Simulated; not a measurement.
# Na2Fe: one candidate structure

Where does Na2Fe go from the start given, AlB2 type (P6/mmm, No. 191)?

Method: DFT PBE, scalar-relativistic, plane waves, PAW.

1 further run of the same task is left out (it didn't finish).

**1. Starting point**

It takes space group P6/mmm (No. 191, hexagonal). Conventional cell: a = 3.743 Å, b = 3.743 Å, c = 4.042 Å, α = 90.00°, β = 90.00°, γ = 120.00°. Na (site symmetry -6m2) is surrounded by 3 Na at 2.16 Å. Fe (site symmetry 6/mmm) is surrounded by 12 Na at 2.96 Å.

As a file:

```
Na Fe
1.0
     3.74344    0.00000    0.00000
    -1.87172    3.24192    0.00000
     0.00000    0.00000    4.04192
Na Fe
2 1
Direct
  0.33333 0.66667 0.50000
  0.66667 0.33333 0.50000
  0.00000 0.00000 0.00000
```

**2. A first look at the start**

The input, input.yaml:

```yaml
crystal:
  lattice:
    - [3.7434424543, 0.0, 0.0]
    - [-1.8717212272, 3.2419162631, 0.0]
    - [0.0, 0.0, 4.0419229158]
  atoms:
    - { symbol: Na, position: [0.3333333333, 0.6666666667, 0.5] }
    - { symbol: Na, position: [0.6666666667, 0.3333333333, 0.5] }
    - { symbol: Fe, position: [0.0, 0.0, 0.0], spin: 4.0 }
basis:
  ecutwfc: 420
kpoints:
  mp_grid: { grid: [6, 6, 4] }
hamiltonian:
  xc: pbe
scf:
  occupations: { method: gaussian, width: 0.1 }
  lower_state_search: "off"
output:
  forces: true
  stress: true
  eigenvalues: true
  populations: true
magnetization:
  spin_polarized: true
```

The run is started by

```bash
> dft run input.yaml --threads 1 --pin off --max-ram 2560MiB --backend cpu --events-out ev --progress --plain --runs-dir out
```

Standard output, cut to the lines that bear on the results:

```text
[...]
SCF converged after 11 iterations
Magnetization: 2.5819 μB (18.2910 up, 15.7090 down)
Absolute magnetization: 3.2250 μB (∫|ρ↑−ρ↓|, with the PAW one-centre terms)
Spin contamination: 0.2500 ħ² per cell (⟨S²⟩ above its minimum at these occupations)
Per-site moments (μB) at R_I (Å): [(-0.01919921412632491, 0.8915269723427331), (-0.01919921412632473, 0.8915269723427331), (2.884497555892201, 1.2205683096055204)]
Free energy (F): -7448.512288 eV
[...]
E sigma→0 (E₀):  -7448.502225 eV
Entropy (-TS):   -0.020125 eV (-6.708 meV/atom)
Fermi energy:    8.546241 eV
[...]
--- Forces (eV/Å), atoms counted from 1 ---
  atom   1  Na    -0.00000000    -0.00000000     0.00000000
  atom   2  Na     0.00000000     0.00000000     0.00000000
  atom   3  Fe    -0.00000000     0.00000000     0.00000000
[...]
--- Stress (GPa, compression-positive) ---
       20.220033      -0.000000       0.000000
       -0.000000      20.220033       0.000000
        0.000000       0.000000       4.807916
  P = ⅓ Tr σ = 15.0827 GPa (150.827 kbar)
--- Band table (eV; the first three rows and the last of 42) ---
  k-point 0 ↑: bands = ["-79.8647", "-45.9408", "-45.9408", "-45.9276", "-45.1728", "-44.7039", "-17.4571", "-17.4571", "-16.8989", "-16.5088", "-16.4528", "-16.4528", "2.8981", "5.7916", "6.1512", "6.1512", "6.2789", "6.2789", "11.4244", "14.0027", "15.1171", "15.1171", "18.2517"]
[...]
--- Löwdin populations: 3 sites ---
  site symbol       q [e]    m [muB]
     0     Na      8.7488    -0.0881
     1     Na      8.7488    -0.0881
     2     Fe     16.0258     2.9464
  spilling = 0.014020 (of n_electrons = 34.000000)
```

It took 1.9 s on 1 thread of Intel Xeon 6975P-C (Granite Rapids), shared host; peak memory 0.35 GiB.

Site by site:

```tsv
atom	moment in the atom's sphere (μB)	Löwdin electrons
Na1	-0.02	8.75
Na2	-0.02	8.75
Fe3	2.88	16.03
```

The Löwdin counts miss 0.48 of the 34 electrons, which the atomic orbitals do not span, so they are no charges.

From the probe: pressure 15.1 GPa, largest force 0.00 eV/Å, gap on this mesh none (metal). Stress or forces are large, so a loose relaxation on a coarse mesh comes first.

**3. Rough relaxation on the coarse mesh**

Edit input.yaml of step 2 so:

```diff
@@ -8,3 +8,3 @@
     - { symbol: Na, position: [0.6666666667, 0.3333333333, 0.5] }
-    - { symbol: Fe, position: [0.0, 0.0, 0.0], spin: 4.0 }
+    - { symbol: Fe, position: [0.0, 0.0, 0.0], spin: 3.17 }
 basis:
@@ -25 +25,6 @@
   spin_polarized: true
+relax:
+  adjacent_minimum: "off"
+  f_tol: 0.04
+  max_steps: 70
+  cell: { stress_tol: 0.4 }
```

The run is started by

```bash
> dft run input.yaml --threads 1 --pin off --max-ram 2560MiB --backend cpu --events-out ev --progress --plain --runs-dir out
```

Standard output:

```text
Warning: RAYON_NUM_THREADS=1 ignored (pool sized by the plan → 1); use --threads N
Engine: dft, x86_64-unknown-linux-gnu
Pseudopotentials: kind: paw
Pseudopotential: Na, paw, valence charge 9, recommended cutoff 420 eV (normal), Na.paw
Pseudopotential: Fe, paw, valence charge 16, recommended cutoff 420 eV (normal), Fe.paw
Functional definition: PBE
  parameter kappa = 0.804
  parameter beta = 0.06672455060314922
  exchange = pbe_x(kappa = kappa, mu = beta*pi^2/3)
  correlation = pbe_c(beta = beta)
Crystal: 3 atoms, lattice volume = 49.052 Å³
Basis set: ecut = 420 eV, 973 PW (Γ), exchange–correlation on 54×54×60 points (8 copies of the dense FFT grid, shifted against one another)
Bands: 23, of which v1, the nominal top of the filled ones, is band 17 counted from 1 (16 counted from 0)
Symmetry: 24 space group operations
Space group: P6/mmm (ITA 191), of the structure as read, at distance tolerance 3.7e-5 Å
Magnetic group: BNS 191.233 (UNI 1463), of the structure as read, at distance tolerance 3.7e-5 Å
k-points: 21 of 144
Non-local potential: Na, projectors of the file, l = 0: 3, l = 1: 2, l = 2: 1
Non-local potential: Fe, projectors of the file, l = 0: 3, l = 1: 2, l = 2: 3, l = 3: 1
PAW form: soft (Blöchl's): semilocal exchange-correlation on the pseudo side does not see the compensation charge
PAW one-centre angular grid: Na, 110 points (default); XC on 64 Gauss nodes
PAW one-centre angular grid: Fe, 590 points (default); XC on 64 Gauss nodes
Initial density: superposition of atomic densities (chi_scale 0.1, normalization cell, long waves kept (reshape's long-wave potential 0.00 eV rms))
Starting moments: Σ|m| = 3.17 μB on 1 of 3 sites
Initial wavefunctions: pseudopotential atomic-orbital guess
Functional: x = pbe(κ = 0.804, μ = 0.2195149727645171), c = pbe(β = 0.06672455060314922)
iter 1 solved again at ethr=1.40e-3 eV; its pass at ethr=3.10e-3 eV (dr2=4.76e-1 eV) is discarded
SCF iter   1: F=—  HF=-7448.549928 eV  |F-HF|=—  |Δ(HF+E_count)|=         —  Δρ=1.99e-2 (↑1.63e-2 ↓1.99e-2)  dr2=4.78e-1  dr2_m=1.36e-2  M=2.845 μB ∫|m|=3.234 μB  β_m=0.30  ethr=1.40e-3  ⟨swp⟩=1.0  Hψ=5026  notcnv=0
Mixer restart at iter 1: flushing history
preconditioner: auto → Kerker (q_TF=auto, 2.567 Å⁻¹)  [metal: Δε(μ)=0.036 eV  Ē_g=5.995 eV  σ=0.100 eV  W_gap=0.20  n_scr=20 (ndim 8)  ℏωp=16.8 eV  f_vac=0.000  D(μ)=4.63/eV (n_scr^D=58)]
spin=Collinear: Kerker preconditioning applied to the charge; magnetization (m = ρ↑ − ρ↓) channel mixes plain (no charge-response kernel on spin).
spin-set hold released at iteration 1 (the charge has settled, or the pull on large starting moments outlasts its swing): the magnetisation degrees of freedom join the quasi-Newton model from the next iteration; the mixer history was flushed
SCF iter   2: F=—  HF=-7448.513863 eV  |F-HF|=—  |Δ(HF+E_count)|=   3.61e-2  Δρ=1.32e-2 (↑9.82e-3 ↓1.32e-2)  dr2=1.20e-1  dr2_m=1.61e-2  M=2.711 μB ∫|m|=3.128 μB  β_m=0.35  ethr=1.40e-3  ⟨swp⟩=2.0  Hψ=1186  notcnv=0
SCF iter   3: F=—  HF=-7448.505975 eV  |F-HF|=—  |Δ(HF+E_count)|=   7.89e-3  Δρ=8.14e-3 (↑7.10e-3 ↓8.14e-3)  dr2=9.95e-2  dr2_m=3.28e-3  M=2.747 μB ∫|m|=3.213 μB  β_m=0.43  ethr=3.53e-4  ⟨swp⟩=2.0  Hψ=1518  notcnv=0  defer=8
SCF iter   4: F=—  HF=-7448.510072 eV  |F-HF|=—  |Δ(HF+E_count)|=   4.10e-3  Δρ=6.46e-3 (↑2.69e-3 ↓6.46e-3)  dr2=2.79e-2  dr2_m=4.45e-3  M=2.592 μB ∫|m|=3.170 μB  β_m=0.72  ethr=2.93e-4  ⟨swp⟩=2.3  Hψ=1502  notcnv=0  defer=23
SCF iter   5: F=—  HF=-7448.513322 eV  |F-HF|=—  |Δ(HF+E_count)|=   3.25e-3  Δρ=2.34e-3 (↑2.34e-3 ↓2.04e-3)  dr2=8.48e-3  dr2_m=3.21e-5  M=2.566 μB ∫|m|=3.200 μB  β_m=0.65  ethr=8.20e-5  ⟨swp⟩=1.5  Hψ=1260  notcnv=0  defer=25
SCF iter   6: F=—  HF=-7448.512393 eV  |F-HF|=—  |Δ(HF+E_count)|=   9.29e-4  Δρ=1.65e-3 (↑4.11e-4 ↓1.65e-3)  dr2=1.13e-3  dr2_m=3.59e-4  M=2.581 μB ∫|m|=3.227 μB  β_m=0.83  ethr=2.49e-5  ⟨swp⟩=2.0  Hψ=1143  notcnv=0  defer=25
SCF iter   7: F=—  HF=-7448.512392 eV  |F-HF|=—  |Δ(HF+E_count)|=   9.03e-7  Δρ=9.51e-4 (↑1.92e-4 ↓9.51e-4)  dr2=3.97e-4  dr2_m=1.12e-4  M=2.582 μB ∫|m|=3.227 μB  β_m=0.75  ethr=3.33e-6  ⟨swp⟩=1.0  Hψ=960  notcnv=0  defer=24
SCF iter   8: F=—  HF=-7448.512366 eV  |F-HF|=—  |Δ(HF+E_count)|=   2.67e-5  Δρ=2.31e-4 (↑1.31e-4 ↓2.31e-4)  dr2=8.62e-6  dr2_m=1.31e-5  M=2.581 μB ∫|m|=3.225 μB  β_m=0.88  ethr=1.17e-6  ⟨swp⟩=1.7  Hψ=998  notcnv=0  defer=24
SCF iter   9: F=—  HF=-7448.512287 eV  |F-HF|=—  |Δ(HF+E_count)|=   7.84e-5  Δρ=4.46e-5 (↑3.95e-5 ↓4.46e-5)  dr2=9.00e-7  dr2_m=4.41e-7  M=2.581 μB ∫|m|=3.225 μB  β_m=0.94  ethr=2.54e-8  ⟨swp⟩=2.0  Hψ=1250  notcnv=0  defer=24
SCF iter  10: F=—  HF=-7448.512288 eV  |F-HF|=—  |Δ(HF+E_count)|=   5.02e-7  Δρ=3.48e-5 (↑8.05e-6 ↓3.48e-5)  dr2=6.89e-7  dr2_m=1.14e-7  M=2.582 μB ∫|m|=3.225 μB  β_m=0.97  ethr=2.65e-9  ⟨swp⟩=2.5  Hψ=1619  notcnv=0  defer=24
SCF iter  11: F=-7448.512288 eV  HF=-7448.512288 eV  |F-HF|=2.66e-9  |Δ(HF+E_count)|=   1.67e-8  Δρ=3.39e-6 (↑3.39e-6 ↓2.96e-6)  dr2=9.14e-9  dr2_m=2.95e-9  M=2.582 μB ∫|m|=3.225 μB  ethr=2.94e-10  ⟨swp⟩=4.9  Hψ=3361  notcnv=0
SCF 1 converged in 11 iterations: F = -7448.512288 eV  dr2 = 9.14e-9
relax step   1: F+E_penalty+E_count = -7448.51228759 eV  Δ(F+E_penalty+E_count) = +0.000e0 eV  max|allowed force component| = 2.313e-17 eV/Å  Δτ_max = 0.0000 Å  P = +15.083 GPa  Ω = 49.052 Å³  (11 SCF iters, dr2 threshold 1.00e-7 eV, accepted)
[... from here on, the SCF cycles and remarks between the steps are left out ...]
relax step   2: F+E_penalty+E_count = -7448.94269227 eV  Δ(F+E_penalty+E_count) = -4.304e-1 eV  max|allowed force component| = 9.252e-18 eV/Å  Δτ_max = 0.0000 Å  P = +9.277 GPa  Ω = 54.556 Å³  energy of the carried Pulay correction = -8.610e-4 eV  (8 SCF iters, dr2 threshold 3.00e-7 eV, accepted)
relax step   3: F+E_penalty+E_count = -7449.33172877 eV  Δ(F+E_penalty+E_count) = -3.890e-1 eV  max|allowed force component| = 1.349e-17 eV/Å  Δτ_max = 0.0000 Å  P = +5.477 GPa  Ω = 59.260 Å³  energy of the carried Pulay correction = -1.517e-3 eV  (8 SCF iters, dr2 threshold 3.00e-7 eV, accepted)
relax step   4: F+E_penalty+E_count = -7449.63500981 eV  Δ(F+E_penalty+E_count) = -3.033e-1 eV  max|allowed force component| = 1.773e-17 eV/Å  Δτ_max = 0.0000 Å  P = +2.654 GPa  Ω = 62.803 Å³  energy of the carried Pulay correction = -1.967e-3 eV  (10 SCF iters, dr2 threshold 3.00e-7 eV, accepted)
relax step   5: F+E_penalty+E_count = -7449.85473361 eV  Δ(F+E_penalty+E_count) = -2.197e-1 eV  max|allowed force component| = 1.311e-17 eV/Å  Δτ_max = 0.0000 Å  P = +0.217 GPa  Ω = 64.274 Å³  energy of the carried Pulay correction = -2.133e-3 eV  (12 SCF iters, dr2 threshold 3.00e-7 eV, accepted)
relax step   6: F+E_penalty+E_count = -7449.96132226 eV  Δ(F+E_penalty+E_count) = -1.066e-1 eV  max|allowed force component| = 1.234e-17 eV/Å  Δτ_max = 0.0000 Å  P = -0.722 GPa  Ω = 63.176 Å³  energy of the carried Pulay correction = -1.981e-3 eV  (10 SCF iters, dr2 threshold 3.00e-7 eV, accepted)
relax step   7: F+E_penalty+E_count = -7450.03005159 eV  Δ(F+E_penalty+E_count) = -6.873e-2 eV  max|allowed force component| = 4.780e-17 eV/Å  Δτ_max = 0.0000 Å  P = -0.675 GPa  Ω = 60.804 Å³  energy of the carried Pulay correction = -1.663e-3 eV  (14 SCF iters, dr2 threshold 3.00e-7 eV, accepted)
relax step   8: F+E_penalty+E_count = -7450.07321039 eV  Δ(F+E_penalty+E_count) = -4.316e-2 eV  max|allowed force component| = 1.542e-17 eV/Å  Δτ_max = 0.0000 Å  P = -0.340 GPa  Ω = 58.049 Å³  energy of the carried Pulay correction = -1.280e-3 eV  (12 SCF iters, dr2 threshold 3.00e-7 eV, accepted)
relax step   9: F+E_penalty+E_count = -7450.10313104 eV  Δ(F+E_penalty+E_count) = -2.992e-2 eV  max|allowed force component| = 2.776e-17 eV/Å  Δτ_max = 0.0000 Å  P = -0.392 GPa  Ω = 55.299 Å³  energy of the carried Pulay correction = -8.784e-4 eV  (12 SCF iters, dr2 threshold 3.00e-7 eV, accepted)
relax step  10: F+E_penalty+E_count = -7450.13679759 eV  Δ(F+E_penalty+E_count) = -3.367e-2 eV  max|allowed force component| = 1.696e-17 eV/Å  Δτ_max = 0.0000 Å  P = +0.681 GPa  Ω = 52.458 Å³  energy of the carried Pulay correction = -4.421e-4 eV  (13 SCF iters, dr2 threshold 3.00e-7 eV, accepted)
relax step  11: F+E_penalty+E_count = -7450.13736794 eV  Δ(F+E_penalty+E_count) = -5.704e-4 eV  max|allowed force component| = 2.159e-17 eV/Å  Δτ_max = 0.0000 Å  P = -0.303 GPa  Ω = 53.036 Å³  energy of the carried Pulay correction = -5.303e-4 eV  (7 SCF iters, dr2 threshold 3.00e-7 eV, accepted)
relax step  12: F+E_penalty+E_count = -7450.47672831 eV  Δ(F+E_penalty+E_count) = -3.394e-1 eV  max|allowed force component| = 2.159e-17 eV/Å  Δτ_max = 0.0000 Å  P = +7.743 GPa  Ω = 53.036 Å³  stress off target by 1.13e1 GPa  SCF on the basis re-selected at this cell (its energy is not comparable with the rows above)  (15 SCF iters)
relax step  13: F+E_penalty+E_count = -7450.72701412 eV  Δ(F+E_penalty+E_count) = -2.503e-1 eV  max|allowed force component| = 2.853e-17 eV/Å  Δτ_max = 0.0000 Å  P = +6.028 GPa  Ω = 54.654 Å³  energy of the carried Pulay correction = -2.727e-4 eV  (12 SCF iters, dr2 threshold 3.00e-7 eV, accepted)
relax step  14: F+E_penalty+E_count = -7450.89465752 eV  Δ(F+E_penalty+E_count) = -1.676e-1 eV  max|allowed force component| = 7.710e-18 eV/Å  Δτ_max = 0.0000 Å  P = +3.145 GPa  Ω = 58.292 Å³  energy of the carried Pulay correction = -1.412e-3 eV  (12 SCF iters, dr2 threshold 3.00e-7 eV, accepted)
relax step  15: F+E_penalty+E_count = -7450.96556261 eV  Δ(F+E_penalty+E_count) = -7.091e-2 eV  max|allowed force component| = 1.388e-17 eV/Å  Δτ_max = 0.0000 Å  P = +0.672 GPa  Ω = 61.972 Å³  energy of the carried Pulay correction = -2.537e-3 eV  (10 SCF iters, dr2 threshold 3.00e-7 eV, accepted)
relax step  16: F+E_penalty+E_count = -7450.96883069 eV  Δ(F+E_penalty+E_count) = -3.268e-3 eV  max|allowed force component| = 2.544e-17 eV/Å  Δτ_max = 0.0000 Å  P = +0.014 GPa  Ω = 63.011 Å³  energy of the carried Pulay correction = -2.834e-3 eV  (9 SCF iters, dr2 threshold 3.00e-7 eV, accepted)
relax step  17: F+E_penalty+E_count = -7450.99670264 eV  Δ(F+E_penalty+E_count) = -2.787e-2 eV  max|allowed force component| = 1.619e-17 eV/Å  Δτ_max = 0.0000 Å  P = +0.905 GPa  Ω = 63.011 Å³  stress off target by 1.26e0 GPa  SCF on the basis re-selected at this cell (its energy is not comparable with the rows above)  (10 SCF iters)
relax step  18: F+E_penalty+E_count = -7451.00531701 eV  Δ(F+E_penalty+E_count) = -8.614e-3 eV  max|allowed force component| = 3.315e-17 eV/Å  Δτ_max = 0.0000 Å  P = +0.356 GPa  Ω = 64.529 Å³  energy of the carried Pulay correction = -1.970e-4 eV  (10 SCF iters, dr2 threshold 3.00e-7 eV, accepted)
relax step  19: F+E_penalty+E_count = -7451.00822093 eV  Δ(F+E_penalty+E_count) = -2.904e-3 eV  max|allowed force component| = 9.252e-18 eV/Å  Δτ_max = 0.0000 Å  P = +0.168 GPa  Ω = 65.321 Å³  energy of the carried Pulay correction = -3.332e-4 eV  (8 SCF iters, dr2 threshold 3.00e-7 eV, accepted)
relax step  20: F+E_penalty+E_count = -7451.00847307 eV  Δ(F+E_penalty+E_count) = -2.521e-4 eV  max|allowed force component| = 1.542e-18 eV/Å  Δτ_max = 0.0000 Å  P = +0.157 GPa  Ω = 65.321 Å³  stress off target by 2.65e-1 GPa  SCF on the basis re-selected at this cell (its energy is not comparable with the rows above)  (7 SCF iters)
basis re-selected at this cell: Δ(F+E_penalty+E_count) = -2.521e-4 eV, ΔP = -0.011 GPa vs the last step (what re-selecting the basis moved, of the pressure what is left beyond the Pulay correction that the steps carried, after the strain that the cell walked since its last selection, with what the two solves' SCF thresholds leave and, on support functions, any second-order correction that the steps lacked; it is no measure of the basis error at this ecutwfc). This SCF's stress stands 2.65e-1 GPa from its target on what of the cell is left free (relax.cell.stress_tol is 4.00e-1 GPa) and its largest allowed force component is 1.54e-18 eV/Å (relax.f_tol is 4.00e-2 eV/Å): within both
SCF converged after 7 iterations
Magnetization: 2.8152 μB (18.4076 up, 15.5924 down)
Absolute magnetization: 3.2036 μB (∫|ρ↑−ρ↓|, with the PAW one-centre terms)
Spin contamination: 0.1903 ħ² per cell (⟨S²⟩ above its minimum at these occupations)
Per-site moments (μB) at R_I (Å): [(-0.017526477664480546, 1.0760258756402505), (-0.017526477664480615, 1.0760258756402505), (2.8994522775648046, 1.0760258756402505)]
Free energy (F): -7451.008473 eV
Harris-Foulkes:  -7451.008473 eV  (|F-HF|=1.86e-10)
Internal energy: -7450.983009 eV  (E = F + TS)
E sigma→0 (E₀):  -7450.995741 eV
Entropy (-TS):   -0.025464 eV (-8.488 meV/atom)
Fermi energy:    5.810293 eV
--- Per-component energies (eV) ---
  E_band       = -821.722714
  E_kinetic    = 586.237641
  E_local      = -5709.047552  (includes V_loc(G=0)·N_el)
  E_nonlocal   = 458.161479
  E_hartree    = 2238.308370
  E_xc         = -191.824494
  E_vxc        = -246.511235  (∫ρ·V_xc dr)
  E_paw        = -1897.757996  (= ΣΔE_a)
  E_vpaw       = -387.182125  (= ΣTr[D̂ρ^β])
  E_aug_tail   = 0.000789  (compensation charges beyond the density's cutoff)
  E_ewald      = -2935.061245
  E_smearing   = -0.025464  (= −TS)
  E_closure    = -0.000000  (closes the sum)
  Σ components = -7451.008473   (vs F -7451.008473, Δ=0.00e0)
--- Forces (eV/Å), atoms counted from 1 ---
  atom   1  Na     0.00000000     0.00000000     0.00000000
  atom   2  Na    -0.00000000     0.00000000     0.00000000
  atom   3  Fe     0.00000000     0.00000000     0.00000000
  max |Σ_I F_I| component: 2.31e-18 eV/Å
--- Stress (GPa, compression-positive) ---
        0.102775       0.000000       0.000000
        0.000000       0.102775       0.000000
        0.000000       0.000000       0.264892
  P = ⅓ Tr σ = 0.1568 GPa (1.568 kbar)
--- Band table (eV; the first three rows and the last of 42) ---
  k-point 0 ↑: bands = ["-82.7567", "-48.9878", "-48.9878", "-48.3808", "-46.9763", "-46.9646", "-18.8992", "-18.8992", "-18.8205", "-18.8205", "-18.7453", "-18.7347", "0.6824", "2.5977", "2.9469", "2.9469", "4.2620", "4.2620", "6.8791", "6.8791", "8.7055", "8.8321", "8.8321"]
  k-point 1 ↑: bands = ["-82.7490", "-48.9809", "-48.9809", "-48.4551", "-46.9493", "-46.9383", "-18.9782", "-18.9577", "-18.8652", "-18.8652", "-18.7924", "-18.7924", "2.1577", "3.1297", "3.1297", "3.4593", "3.4621", "3.4621", "8.6549", "8.6549", "9.7479", "9.8570", "9.8570"]
  k-point 2 ↑: bands = ["-82.7414", "-48.9741", "-48.9741", "-48.5289", "-46.9223", "-46.9118", "-19.2049", "-19.1755", "-18.8310", "-18.8310", "-18.7643", "-18.7643", "2.9262", "2.9262", "3.3103", "3.3103", "3.8547", "6.4981", "7.2359", "11.7379", "11.7379", "12.6770", "12.6770"]
  k-point 20 ↓: bands = ["-79.5106", "-46.9288", "-46.9288", "-45.6829", "-45.6829", "-45.6346", "-19.1999", "-19.1999", "-18.8553", "-18.8125", "-18.8125", "-18.7696", "5.0156", "5.0156", "6.2605", "6.2605", "6.3210", "7.4387", "8.6205", "8.6205", "9.9406", "11.0996", "11.0996"]
--- Relaxed structure (17 steps of the walk, 17 accepted, 3 SCFs on fresh bases) ---
  F+E_penalty+E_count = -7451.00847307 eV   max|allowed force component| = 1.542e-18 eV/Å   (the final SCF, on the basis selected at the relaxed cell)
  cell:  # Å, volume = 65.3210 Å³
    - [5.377267494302926, 4.146637250304186e-11, 0.0]
    - [-2.6886337471873745, 4.656850252989894, 0.0]
    - [0.0, 0.0, 2.608547577309698]
  atoms:
    - { symbol: Na, position: [0.33333333333333337, 0.6666666666666667, 0.5] }
    - { symbol: Na, position: [0.6666666666666666, 0.3333333333333333, 0.5] }
    - { symbol: Fe, position: [1.3020984479238735e-33, 1.0693286373158602e-33, 0.0] }
--- Löwdin populations: 3 sites ---
  site symbol       q [e]    m [muB]
     0     Na      8.8277    -0.0399
     1     Na      8.8277    -0.0399
     2     Fe     15.9681     3.0009
  spilling = 0.011073 (of n_electrons = 34.000000)
```

Wall time 40 s (1 thread of Intel Xeon 6975P-C (Granite Rapids), shared host); peak memory 0.38 GiB.

The steps of the relaxation:

```csv
step,E - E(step 1) (eV/cell),largest force component (eV/Å),pressure (GPa),volume (Å³)
1,0.0000,0.0000,15.08,49.05
2,-0.4304,0.0000,9.28,54.56
3,-0.8194,0.0000,5.48,59.26
4,-1.1227,0.0000,2.65,62.80
5,-1.3424,0.0000,0.22,64.27
6,-1.4490,0.0000,-0.72,63.18
7,-1.5178,0.0000,-0.67,60.80
8,-1.5609,0.0000,-0.34,58.05
9,-1.5908,0.0000,-0.39,55.30
10,-1.6245,0.0000,0.68,52.46
11,-1.6251,0.0000,-0.30,53.04
12,-1.9644,0.0000,7.74,53.04
13,-2.2147,0.0000,6.03,54.65
14,-2.3824,0.0000,3.15,58.29
15,-2.4533,0.0000,0.67,61.97
16,-2.4565,0.0000,0.01,63.01
17,-2.4844,0.0000,0.91,63.01
18,-2.4930,0.0000,0.36,64.53
19,-2.4959,0.0000,0.17,65.32
20,-2.4962,0.0000,0.16,65.32
```

Step 1 is the start. Steps 12, 17, 20 each repeat the geometry before them on a plane-wave basis chosen anew, so the energy can jump there without any move.

|  | before | after | change |
| --- | --- | --- | --- |
| a (Å) | 3.743 | 5.377 | +43.6 % |
| b (Å) | 3.743 | 5.377 | +43.6 % |
| c (Å) | 4.042 | 2.609 | -35.5 % |
| volume (Å³/atom) | 16.35 | 21.77 | +33.2 % |
| shortest distance (Å) | 2.161 | 2.609 | +20.7 % |
| space group (0.01 Å) | P6/mmm | P6/mmm | same |

Forces and stress were held to the start's 24 operations: a distortion of lower symmetry was not tested.

By site:

```tsv
atom	moment in the atom's sphere (μB)	Löwdin electrons
Na1	-0.02	8.83
Na2	-0.02	8.83
Fe3	2.90	15.97
```

The Löwdin counts miss 0.38 of the 34 electrons, which the atomic orbitals do not span, so they are no charges.

(Continued in part 2 of 2.)
